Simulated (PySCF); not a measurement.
# C5H4F2: the cost of one run

Programs: PySCF 2.14.0, with density-fitted response routines of our own. Each step states its level of theory. These are calculated values for one molecule in the gas phase, unless marked as measured. Atoms are numbered from 0 throughout.

## 1. The starting structure

11 atoms, charge 0, multiplicity 1; geometry from: GFN2-xTB. The atoms were then displaced at random by about 0.01 Å, so the start is not that level's minimum.

Bonds of the start (Å): C0–C1 1.23, C1–C2 1.43, C2–C3 1.33, C3–F4 1.37, C2–C5 1.49, C5–F6 1.38, C0–H7 1.03, C3–H8 1.06, C5–H9 1.09, C5–H10 1.10.

## 2. Optimising the geometry at PBE0-D3(BJ)/def2-SVP

Job settings and geometry (Å):

```
{"job": {"xc": "PBE0", "basis": "def2-SVP", "d3": "d3bj", "grid": 1, "shake": 0.01, "kind": "geom"}, "charge": 0, "multiplicity": 1}
C      2.361700    -0.799800    -0.014230
C      1.249960    -0.269830    -0.073970
C     -0.080730     0.247160    -0.135050
C     -0.234730     1.565350    -0.197680
F     -1.501520     2.082270    -0.263690
C     -1.188870    -0.749230    -0.105600
F     -1.110040    -1.534200     1.027080
H      3.316720    -1.188840     0.024140
H      0.506430     2.318500    -0.203430
H     -1.113960    -1.440670    -0.947570
H     -2.166850    -0.256540    -0.085750
```

The run is started by

```
OMP_NUM_THREADS=1 python probes_run.py task.json out
```

The driver reads the jobs from task.json and runs them one after another.

Q: Estimate the wall time and peak memory of this first job on 1 thread of Arm Neoverse V1, shared host.

About 46 s, with a peak of 0.5 GiB.
